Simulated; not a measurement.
**A single-point run on Nb4GaSe8**

The system is Nb4GaSe8, a distorted cell. Wanted, at the geometry given: the forces that the distortion brings, and the levels of the distorted cell.

Program: an electronic-structure code. Level of theory: DFT, a composed functional ({exchange: rpw86, correlation: lyp}), no spin polarisation, plane waves, PAW. These are calculated values, not measurements.

### Step 1. Geometry

Cell: a = 7.525 Å, b = 7.545 Å, c = 7.659 Å, α = 58.94°, β = 59.78°, γ = 61.69°. First neighbours, in Å of the first eight atoms: Nb1: 6 Se at 2.50 to 2.87; Nb2: 5 Se at 2.61 to 2.88; Nb3: 4 Se at 2.39 to 2.73; Nb4: 5 Se at 2.48 to 2.88; Se5: 3 Nb at 2.64 to 2.88; Se6: 3 Nb at 2.39 to 2.78; Se7: 3 Nb at 2.69 to 2.88; Se8: 3 Nb at 2.50 to 2.70.

Coordinates:

```cif
data_structure
_symmetry_space_group_name_H-M 'P 1'
_symmetry_Int_Tables_number 1
_cell_length_a 7.5253
_cell_length_b 7.5447
_cell_length_c 7.6590
_cell_angle_alpha 58.940
_cell_angle_beta 59.779
_cell_angle_gamma 61.693
_cell_volume 308.06
loop_
_atom_site_label
_atom_site_type_symbol
_atom_site_fract_x
_atom_site_fract_y
_atom_site_fract_z
_atom_site_occupancy
Nb1 Nb 0.40219 0.38677 0.38996 1
Nb2 Nb 0.81225 0.39535 0.42594 1
Nb3 Nb 0.39245 0.39865 0.80086 1
Nb4 Nb 0.38555 0.82042 0.38190 1
Se1 Se 0.64354 0.65220 0.64256 1
Se2 Se 0.10952 0.62865 0.65290 1
Se3 Se 0.65329 0.65430 0.06848 1
Se4 Se 0.59284 0.10122 0.65278 1
Se5 Se 0.15054 0.15214 0.10676 1
Se6 Se 0.60632 0.13797 0.13000 1
Se7 Se 0.13743 0.14355 0.60496 1
Se8 Se 0.10085 0.60341 0.16738 1
Ga1 Ga 0.99374 0.00231 0.00113 1
```

The cell carries a charge of +1 e on a uniform background.

The run starts from a saved solution of this cell (checkpoint.read), perhaps found on another mesh.

### Step 2. The run

input.yaml reads:

```yaml
crystal:
  lattice:
    - [-0.032126, 5.418581, 5.2219]
    - [5.4685, -0.008173, 5.197946]
    - [5.452513, 5.378641, 0.007814]
  atoms:
    - { symbol: Nb, position: [0.40219, 0.386766, 0.389963] }
    - { symbol: Nb, position: [0.812249, 0.395351, 0.425938] }
    - { symbol: Nb, position: [0.392449, 0.398651, 0.800859] }
    - { symbol: Nb, position: [0.385545, 0.820418, 0.381904] }
    - { symbol: Se, position: [0.64354, 0.652204, 0.642557] }
    - { symbol: Se, position: [0.109516, 0.628654, 0.652898] }
    - { symbol: Se, position: [0.653291, 0.654304, 0.068483] }
    - { symbol: Se, position: [0.592844, 0.101221, 0.652784] }
    - { symbol: Se, position: [0.150542, 0.152136, 0.10676] }
    - { symbol: Se, position: [0.606316, 0.137965, 0.129998] }
    - { symbol: Se, position: [0.137433, 0.143552, 0.604961] }
    - { symbol: Se, position: [0.100853, 0.603406, 0.167377] }
    - { symbol: Ga, position: [0.993744, 0.002315, 0.001127] }
kpoints:
  mp_grid: { grid: [3, 3, 3], shift: [0.5, 0.0, 0.0] }
magnetization:
  spin_polarized: false
scf:
  occupations: { method: fermi_dirac }
  lower_state_search: "off"
  max_iter: 200
hamiltonian:
  pseudopotentials: { kind: paw }
  xc: { exchange: rpw86, correlation: lyp }
total_charge: 1
basis:
  ecutwfc: 420
  fft_grid_basis: typed
output:
  forces: true
  stress: true
  eigenvalues: true
  bader: true
  populations: true
  elf: true
  write_potential: true
  volumetric_format: npy
  dos:
    e_range: [-12, 8]
    de: 0.05
    projected: { site_lists: { Ga: [Ga], Nb: [Nb], Se: [Se] } }
checkpoint:
  read: saved_state
```

The program printed:

```text
Warning: RAYON_NUM_THREADS=1 ignored (pool sized by the plan → 1); use --threads N
Engine: dft, aarch64-unknown-linux-gnu
Pseudopotentials: kind: paw
Pseudopotential: Nb, paw, valence charge 13, recommended cutoff 420 eV (normal), Nb.paw
Pseudopotential: Se, paw, valence charge 16, recommended cutoff 420 eV (normal), Se.paw
Pseudopotential: Ga, paw, valence charge 13, recommended cutoff 420 eV (normal), Ga.paw
Functional definition: unnamed
  exchange = rpw86_x
  correlation = lyp_c
Crystal: 13 atoms, lattice volume = 308.064 Å³
Basis set: ecut = 420 eV, 6033 PW (Γ), exchange–correlation on 108×108×108 points (8 copies of the dense FFT grid, shifted against one another)
Bands: 116, of which v1, the nominal top of the filled ones, is band 96 counted from 1 (95 counted from 0)
Symmetry: 1 space group operations
Space group: P1 (ITA 1), of the structure as read, at distance tolerance 6.8e-5 Å
k-points: 14 of 27 (time reversal used)
Non-local potential: Nb, projectors of the file, l = 0: 3, l = 1: 2, l = 2: 2, l = 3: 1
Non-local potential: Se, projectors of the file, l = 0: 2, l = 1: 2, l = 2: 3, l = 3: 1
Non-local potential: Ga, projectors of the file, l = 0: 2, l = 1: 2, l = 2: 3, l = 3: 1
PAW form: soft (Blöchl's): semilocal exchange-correlation on the pseudo side does not see the compensation charge
PAW frozen core: Nb, regenerated for the run's functional, and the local potential with it (the file was generated under x = pbe(κ = 0.804, μ = 0.2195149727645171), c = pbe(β = 0.06672455060314922))
PAW frozen core: Se, regenerated for the run's functional, and the local potential with it (the file was generated under x = pbe(κ = 0.804, μ = 0.2195149727645171), c = pbe(β = 0.06672455060314922))
PAW frozen core: Ga, regenerated for the run's functional, and the local potential with it (the file was generated under x = pbe(κ = 0.804, μ = 0.2195149727645171), c = pbe(β = 0.06672455060314922))
PAW one-centre angular grid: Nb, 590 points (default); XC on 96 Gauss nodes
PAW one-centre angular grid: Se, 590 points (default); XC on 64 Gauss nodes
PAW one-centre angular grid: Ga, 590 points (default); XC on 64 Gauss nodes
Initial density: read from a saved state, or passed on in memory by an earlier SCF of this step, an earlier step, the calling program or the single point that the run made first
Initial wavefunctions: pseudopotential atomic-orbital guess
Functional: x = rpw86, c = lyp
iter 1 solved again at ethr=9.05e-7 eV; its pass at ethr=3.10e-3 eV (dr2=1.74e-3 eV) is discarded
SCF iter   1: F=—  HF=-66214.643307 eV  |F-HF|=—  |Δ(HF+E_count)|=         —  Δρ=8.46e-4  dr2=1.57e-3  ethr=9.05e-7  ⟨swp⟩=2.9  Hψ=9184  notcnv=0
preconditioner: auto → LDOS  [metal: Δε(μ)=0.127 eV  Ē_g=8.723 eV  σ=0.100 eV  W_gap=0.31  n_scr=68 (ndim 8)  ℏωp=18.9 eV  f_vac=0.055  D(μ)=7.12/eV (n_scr^D=58)  β→1.0]
SCF iter   2: F=—  HF=-66214.649642 eV  |F-HF|=—  |Δ(HF+E_count)|=   6.34e-3  Δρ=2.99e-4  dr2=6.02e-4  ethr=8.19e-7  ⟨swp⟩=2.0  Hψ=2249  notcnv=0
SCF iter   3: F=—  HF=-66214.649506 eV  |F-HF|=—  |Δ(HF+E_count)|=   1.36e-4  Δρ=1.01e-4  dr2=6.29e-5  ethr=3.14e-7  ⟨swp⟩=2.0  Hψ=2882  notcnv=0
SCF iter   4: F=—  HF=-66214.649385 eV  |F-HF|=—  |Δ(HF+E_count)|=   1.21e-4  Δρ=2.84e-5  dr2=3.32e-6  ethr=3.28e-8  ⟨swp⟩=2.0  Hψ=2873  notcnv=0
SCF iter   5: F=—  HF=-66214.649388 eV  |F-HF|=—  |Δ(HF+E_count)|=   3.33e-6  Δρ=9.53e-6  dr2=3.67e-7  ethr=1.73e-9  ⟨swp⟩=2.0  Hψ=2196  notcnv=0
SCF iter   6: F=-66214.649388 eV  HF=-66214.649388 eV  |F-HF|=3.47e-8  |Δ(HF+E_count)|=   1.70e-7  Δρ=4.48e-6  dr2=6.33e-8  ethr=5.21e-11  ⟨swp⟩=9.3  Hψ=12175  notcnv=0
SCF 1 converged in 6 iterations: F = -66214.649388 eV  dr2 = 6.33e-8
SCF converged after 6 iterations
Free energy (F): -66214.649388 eV
Harris-Foulkes:  -66214.649388 eV  (|F-HF|=3.47e-8)
Internal energy: -66214.402766 eV  (E = F + TS)
E sigma→0 (E₀):  -66214.526077 eV
Entropy (-TS):   -0.246623 eV (-18.971 meV/atom)
Fermi energy:    10.338719 eV
--- Per-component energies (eV) ---
  E_band       = -3508.936483
  E_kinetic    = 2624.338665
  E_local      = -25295.827867  (includes V_loc(G=0)·N_el)
  E_nonlocal   = -3929.430456
  E_hartree    = 11902.967531
  E_xc         = -1579.879319
  E_vxc        = -1639.681796  (∫ρ·V_xc dr)
  E_paw        = -30056.639874  (= ΣΔE_a)
  E_vpaw       = 925.736228  (= ΣTr[D̂ρ^β])
  E_aug_tail   = -0.005027  (compensation charges beyond the density's cutoff)
  E_ewald      = -19876.252602
  E_core_change = -3.673817  (= ΣΔE_core)
  E_smearing   = -0.246623  (= −TS)
  E_closure    = 0.000000  (closes the sum)
  E_deformation_potential = 15.701232  (in the stress; not in F)
  Σ components = -66214.649388   (vs F -66214.649388, Δ=0.00e0)
--- Forces (eV/Å), atoms counted from 1 ---
  atom   1  Nb     0.66012872    -0.61227862     1.77569922
  atom   2  Nb     0.21794433    -1.22009828    -0.44765162
  atom   3  Nb     0.58329540     2.11132271     1.69932182
  atom   4  Nb    -0.66941220     0.84368780     1.41803520
  atom   5  Se    -1.26136368    -1.30354628    -1.24793844
  atom   6  Se     0.15984016    -2.17912677    -0.76939440
  atom   7  Se     1.22185355     1.21258238    -1.60047971
  atom   8  Se    -0.89338683     0.77426657     0.71291205
  atom   9  Se     0.64048614     0.59098082    -1.79898837
  atom  10  Se     0.61852487    -0.53108343    -0.28688195
  atom  11  Se    -0.65761773    -0.63840161    -0.80619410
  atom  12  Se    -0.80047142     0.36150256     1.22045033
  atom  13  Ga     0.18019687     0.59023772     0.13110870
  max |Σ_I F_I| component: 4.56e-5 eV/Å
--- Stress (GPa, compression-positive) ---
        2.211314      -1.273217      -0.738754
       -1.273216       5.046100      -0.192431
       -0.738753      -0.192431       7.792769
  P = ⅓ Tr σ = 5.0167 GPa (50.167 kbar)
--- Band table (eV; the first three rows and the last of 14) ---
  k-point 0: bands = ["-45.4659", "-45.3942", "-45.3733", "-45.1501", "-37.1470", "-37.1316", "-37.1232", "-37.1063", "-37.1050", "-37.0909", "-37.0826", "-37.0800", "-37.0115", "-37.0110", "-36.9885", "-36.9855", "-36.9804", "-36.9671", "-36.9644", "-36.9449", "-36.9283", "-36.9269", "-36.9169", "-36.9030", "-36.8937", "-36.8841", "-36.8594", "-36.8591", "-36.8581", "-36.8547", "-36.8211", "-36.8206", "-36.8061", "-36.7998", "-36.7913", "-36.7854", "-36.7830", "-36.7799", "-36.7789", "-36.7689", "-36.7600", "-36.7544", "-36.7437", "-36.7399", "-21.5867", "-21.4715", "-21.4461", "-21.4224", "-21.3798", "-21.3629", "-21.3430", "-21.2616", "-21.2572", "-21.1985", "-21.1336", "-21.0384", "-4.9183", "-4.8999", "-4.8804", "-4.7901", "-4.7820", "-3.5227", "-2.6985", "-2.5778", "-2.3676", "-2.2874", "-2.1848", "-2.0773", "-1.9506", "3.3416", "5.3159", "5.3707", "5.5073", "5.6264", "6.3131", "6.4413", "6.9821", "7.2460", "7.3043", "7.5497", "7.6203", "7.6451", "7.7515", "7.8746", "7.9344", "8.0710", "8.1713", "8.3402", "8.4679", "8.7133", "8.9457", "9.1884", "9.3567", "9.5222", "9.8895", "10.1026", "10.5178", "10.6978", "10.8102", "11.2417", "11.8876", "12.1034", "12.1631", "12.2073", "12.3076", "12.4060", "12.7281", "12.9777", "13.1786", "13.4631", "13.5525", "13.7766", "13.9811", "14.1156", "14.2683", "14.3835"]
  k-point 1: bands = ["-45.4659", "-45.3942", "-45.3733", "-45.1501", "-37.1470", "-37.1316", "-37.1232", "-37.1063", "-37.1050", "-37.0909", "-37.0826", "-37.0800", "-37.0115", "-37.0110", "-36.9885", "-36.9855", "-36.9804", "-36.9671", "-36.9644", "-36.9449", "-36.9283", "-36.9269", "-36.9169", "-36.9030", "-36.8937", "-36.8841", "-36.8594", "-36.8591", "-36.8581", "-36.8547", "-36.8211", "-36.8206", "-36.8061", "-36.7998", "-36.7913", "-36.7854", "-36.7830", "-36.7799", "-36.7789", "-36.7689", "-36.7600", "-36.7544", "-36.7437", "-36.7399", "-21.5834", "-21.4700", "-21.4456", "-21.4220", "-21.3800", "-21.3624", "-21.3434", "-21.2617", "-21.2571", "-21.2027", "-21.1351", "-21.0388", "-4.9178", "-4.9027", "-4.8803", "-4.7900", "-4.7820", "-3.3596", "-2.7310", "-2.6213", "-2.5470", "-2.2664", "-2.1871", "-2.0784", "-1.9516", "3.6359", "5.4957", "5.6062", "5.7069", "5.8928", "6.2805", "6.5100", "6.6344", "6.9669", "7.0877", "7.2915", "7.4098", "7.5440", "7.6278", "7.7387", "7.9550", "8.0716", "8.1765", "8.3761", "8.4735", "8.6859", "8.7847", "8.9601", "9.2712", "9.4997", "9.8791", "10.1307", "10.4347", "10.7055", "10.9073", "11.4424", "11.7898", "11.9952", "12.1220", "12.2331", "12.3494", "12.5440", "12.6649", "12.8451", "13.1184", "13.2443", "13.4016", "13.7078", "13.9654", "14.3796", "14.7081", "15.0292"]
  k-point 2: bands = ["-45.4659", "-45.3942", "-45.3733", "-45.1501", "-37.1470", "-37.1316", "-37.1232", "-37.1063", "-37.1050", "-37.0909", "-37.0826", "-37.0800", "-37.0115", "-37.0110", "-36.9885", "-36.9855", "-36.9804", "-36.9671", "-36.9644", "-36.9449", "-36.9283", "-36.9269", "-36.9169", "-36.9030", "-36.8937", "-36.8841", "-36.8594", "-36.8591", "-36.8581", "-36.8547", "-36.8211", "-36.8206", "-36.8061", "-36.7998", "-36.7913", "-36.7854", "-36.7830", "-36.7799", "-36.7789", "-36.7689", "-36.7600", "-36.7544", "-36.7437", "-36.7399", "-21.5830", "-21.4700", "-21.4454", "-21.4218", "-21.3789", "-21.3621", "-21.3432", "-21.2616", "-21.2571", "-21.2027", "-21.1352", "-21.0413", "-4.9211", "-4.9007", "-4.8804", "-4.7900", "-4.7819", "-3.2125", "-2.8168", "-2.6788", "-2.6154", "-2.2483", "-2.1880", "-2.0823", "-1.9359", "3.8306", "5.6348", "5.7707", "5.9533", "6.0117", "6.1673", "6.3443", "6.4492", "6.7287", "6.9451", "7.2249", "7.3566", "7.5351", "7.5879", "7.6716", "7.8970", "8.0152", "8.1391", "8.3494", "8.4524", "8.7155", "8.8406", "9.0391", "9.0721", "9.5223", "9.9502", "10.1578", "10.5023", "10.7055", "10.8472", "11.4400", "11.8593", "12.0023", "12.1004", "12.2791", "12.3693", "12.5070", "12.6469", "12.7757", "12.9768", "13.1040", "13.3269", "13.7281", "14.1012", "14.4219", "15.2562", "15.4043"]
  k-point 13: bands = ["-45.4659", "-45.3942", "-45.3734", "-45.1501", "-37.1470", "-37.1316", "-37.1232", "-37.1063", "-37.1050", "-37.0909", "-37.0826", "-37.0800", "-37.0115", "-37.0110", "-36.9885", "-36.9855", "-36.9804", "-36.9671", "-36.9644", "-36.9449", "-36.9283", "-36.9269", "-36.9169", "-36.9030", "-36.8937", "-36.8841", "-36.8594", "-36.8591", "-36.8581", "-36.8547", "-36.8211", "-36.8206", "-36.8061", "-36.7998", "-36.7913", "-36.7854", "-36.7830", "-36.7799", "-36.7789", "-36.7689", "-36.7600", "-36.7544", "-36.7437", "-36.7399", "-21.5782", "-21.4674", "-21.4444", "-21.4214", "-21.3814", "-21.3636", "-21.3451", "-21.2654", "-21.2597", "-21.2023", "-21.1351", "-21.0386", "-4.9175", "-4.9031", "-4.8822", "-4.7900", "-4.7820", "-3.0297", "-2.9477", "-2.7133", "-2.5435", "-2.3218", "-2.2332", "-2.1063", "-1.9253", "3.9814", "5.6554", "5.7584", "6.0150", "6.2411", "6.3384", "6.4768", "6.6511", "6.6885", "6.8604", "7.0817", "7.2695", "7.3632", "7.4950", "7.6319", "7.8023", "7.9523", "8.1527", "8.1730", "8.4199", "8.5430", "8.6461", "8.8206", "9.1301", "9.5534", "10.0031", "10.1890", "10.4204", "10.6597", "10.7819", "11.6328", "11.8515", "12.0436", "12.0783", "12.2870", "12.3643", "12.4362", "12.6453", "12.7480", "13.0520", "13.1777", "13.4838", "13.6911", "13.9219", "14.1284", "15.2668", "15.8498"]
--- Löwdin populations: 13 sites ---
  site symbol       q [e]
     0     Nb     12.4554
     1     Nb     12.4306
     2     Nb     12.5211
     3     Nb     12.4234
     4     Se     16.1134
     5     Se     15.9830
     6     Se     16.1354
     7     Se     16.0227
     8     Se     16.1581
     9     Se     16.1758
    10     Se     16.1499
    11     Se     16.1609
    12     Ga     12.7387
  spilling = 0.002769 (of n_electrons = 192.000000)
--- Bader charges: 13 sites ---
  site symbol  charge [e]  shift [e]
     0     Nb      1.4214     0.0007
     1     Nb      1.3711     0.0006
     2     Nb      1.3676     0.0009
     3     Nb      1.4011     0.0005
     4     Se     -0.6251     0.0003
     5     Se     -0.6724     0.0006
     6     Se     -0.6414     0.0003
     7     Se     -0.6758     0.0008
     8     Se     -0.7233     0.0002
     9     Se     -0.7322     0.0003
    10     Se     -0.7333     0.0000
    11     Se     -0.7142     0.0001
    12     Ga      0.9564     0.0007
  estimated error of the sums over rays = 5.8e-4 e
```

Run time: 3.8 min. Hardware: 1 thread of an Arm CPU, shared host; peak memory 0.77 GiB.

### Step 3. Forces

Sizes of the largest forces and where they point against the nearest neighbour:

| atom | force (eV/Å) | nearest | distance (Å) | direction |
| --- | --- | --- | --- | --- |
| Nb3 | 2.772 | Se6 | 2.39 | away from it |
| Se7 | 2.350 | Nb4 | 2.69 | towards it |
| Se6 | 2.316 | Nb3 | 2.39 | away from it |
| Se5 | 2.202 | Nb2 | 2.64 | towards it |
| Se9 | 1.999 | Ga13 | 2.55 | across |
| Nb1 | 1.991 | Se8 | 2.50 | across |
| Nb4 | 1.781 | Se6 | 2.48 | away from it |
| Se12 | 1.504 | Ga13 | 2.47 | across |

### Step 4. Total and projected density of states

States per cell by energy window, from dos.tsv and pdos.tsv (tetrahedra; eV from the Fermi level):

| from | to | total | Nb d | Se p |
| --- | --- | --- | --- | --- |
| -7.0 | -6.0 | 2.00 | 0.10 | 0.92 |
| -6.0 | -5.0 | 0.00 | 0.00 | 0.00 |
| -5.0 | -4.0 | 9.71 | 1.84 | 6.53 |
| -4.0 | -3.0 | 10.24 | 2.39 | 6.88 |
| -3.0 | -2.0 | 16.00 | 4.24 | 10.75 |
| -2.0 | -1.0 | 10.01 | 2.30 | 7.22 |
| -1.0 | 0.0 | 6.04 | 4.03 | 1.77 |
| 0.0 | 1.0 | 6.16 | 4.94 | 0.88 |
| 1.0 | 2.0 | 9.83 | 6.87 | 1.82 |
| 2.0 | 3.0 | 11.82 | 7.02 | 3.54 |

### Step 5. How the electrons are shared

By element, from the tables in the log (a charge is positive for electrons lost):

| element | atoms | Bader charge (e) | Bader volume (Å³) | Löwdin charge (e) |
| --- | --- | --- | --- | --- |
| Nb | 4 | +1.37 to +1.42 | 15.4 to 16.7 | +0.48 to +0.58 |
| Se | 8 | -0.73 to -0.63 | 27.5 to 29.1 | -0.18 to +0.02 |
| Ga | 1 | +0.96 | 16.6 | +0.26 |

Löwdin charges rest on a small set of atomic orbitals that misses 0.3 % of the electrons, so they need not add up to the cell's charge and can differ from Bader's even in sign.

### Step 6. Real-space fields

Maps in the plane spanned by a and c at height 0.629 along b (axes of the input's cell), one cell: a runs left to right (23 points from zero), c bottom to top (23 points), 60° apart. Near the nuclei they are pseudo-fields.

Valence density. Ten steps from '0' (0.03 e/Å³) to '9' (37.20 e/Å³), finer at the low end (step k begins (100^(k/10) - 1)/99 of the way up):
```
00000000000000112221000
00000000000000001110000
00000000000000000000000
11000000000011000000000
22211000000112210000001
34432100000123432100001
37873210000125874200001
26996211000124897310001
13687321000012587421000
01244321100011234321000
00122211110001112211000
00001111111000011110000
00000000011100000000000
00000000000100000000000
00000000000000000000000
11100000000000000000011
33211000000111110000012
46642100000112211000012
37973100000123432100001
25885210000124774210001
12464210000013798410000
01222210000012488521000
00111110000001245421000
```

ELF. Ten even steps from '0' (0.02) to '9' (0.85):
```
00378874100004899998510
00013432000000258987300
44210000013553112453112
88752000125888741000137
99987310137899997300169
98888731126899899830189
96358863225887458982069
97115885323687315996039
99624886423477634898206
79977876322257777898401
27888875211125788998500
01578874212113567886300
00035654212212344553100
22101234321112222221112
77631123432222322111256
88885112334434432101478
98999511134666664211489
85689841125777777521489
84149972025888788851279
97237985115898447984138
89868986103798413897105
58999986200589843798401
15899986200158998899610
```

Atoms within 0.2 Å of the plane, in fractions of a and c: Se at (0.64, 0.64), Se at (0.11, 0.65), Se at (0.65, 0.07), Se at (0.10, 0.17).

Along short contacts, where the density is least:

| contact | length (Å) | minimum at (fraction) | density (e/Å³) | ELF |
| --- | --- | --- | --- | --- |
| Nb3–Se6 | 2.393 | 0.50 | 0.642 | 0.44 |
| Se10–Ga13 | 2.416 | 0.55 | 0.495 | 0.52 |
| Nb2–Nb3 | 3.015 | 0.50 | 0.256 | 0.34 |

```
fraction  Nb3–Se6  Se10–Ga13  Nb2–Nb3
     0.2     4.49       6.66     3.47
     0.3     2.25       1.51     1.01
     0.4    0.883      0.733    0.343
     0.5    0.642      0.522    0.256
     0.6    0.827      0.524    0.338
     0.7     1.63      0.979    0.997
     0.8      6.9       4.93     3.45
```

(Smooth valence density in e/Å³ at fractions of each contact.)

### Step 7. What came out

```
         quantity                                             value
    largest force                                 2.772 eV/Å on Nb3
gap by band count              0.13 eV, narrow against the smearing
    Bader charges  Nb +1.37 to +1.42, Se -0.73 to -0.63, Ga +0.96 e
```

In words: Counting bands on this mesh leaves a gap of 0.13 eV, but the smearing partly bridges it; a finer mesh and a narrower smearing would have to settle it. Forces reach 2.8 eV/Å, so the geometry is far from rest and the levels are not those of the relaxed cell. Nb3 feels the largest force, 2.77 eV/Å, so the positions are not relaxed. Nb loses most charge (+1.39 e on average) and Se gains most (-0.69 e).

Caveats: the k mesh is coarse if the cell is a metal; charged cell with a uniform background; the gap is not wide against the smearing; forces and stress of this functional can be off on datasets made for PBE.
